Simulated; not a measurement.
# Hf2TaN2: a trial structure relaxed, part 3 of 3

Aim: relax a trial structure of Hf2TaN2 and see where it ends.

DFT PBE, scalar-relativistic, plane waves, PAW. Earlier steps stand in the parts before.

## Step 8: Results

The summary covers parts 1 to 3. Changes of volume or cell count from the first structure of part 1.

```
                                                              quantity                                                                       value
                                symmetry at the end (tolerance 0.05 Å)                                                space group P6/mmm (No. 191)
                                                     conventional cell  a = 3.357 Å, b = 3.357 Å, c = 8.232 Å, α = 90.00°, β = 90.00°, γ = 120.00°
                                                                volume                                                               16.07 Å³/atom
energy over the elements (uncorrected; H, N, O, F and Cl as molecules)                                                               +0.67 eV/atom
                                                       gap on the mesh                                                                none (metal)
```

In words: The space group P6/mmm (No. 191) is kept, and the volume per atom grows by 9.2 % from the first guess. The formation energy is positive, so the separate elements lie lower. No finished test with a distortion of lower symmetry is shown, so the end may be a saddle point. Spin-orbit coupling is left out for Hf, Ta. A spin-polarised run here lost its starting moments, which speaks against magnetism, though one start doesn't rule it out. Where forces pass 15 eV/Å atoms stand far too close, the PAW spheres overlap strongly and those numbers are rough. Other magnetic orders were not searched.

Run times: 6 of the runs behind this (inputs of 5 atoms) took 7.7 s to 3 min of wall time each (median 38 s), on one thread of Intel Xeon at 2.5 GHz (Skylake/Cascade Lake). Of these: PBE single point (3 runs), 7.7 to 28 s each; PBE cell relaxation (2 runs), 2.5 to 3 min each. Launch command: `dft run input.yaml --threads 1 --pin off --max-ram 2560MiB --backend cpu --events-out ev --progress --plain --runs-dir out`. Each time covers all that its run computed. The hosts were shared with other jobs. The program was a development build.
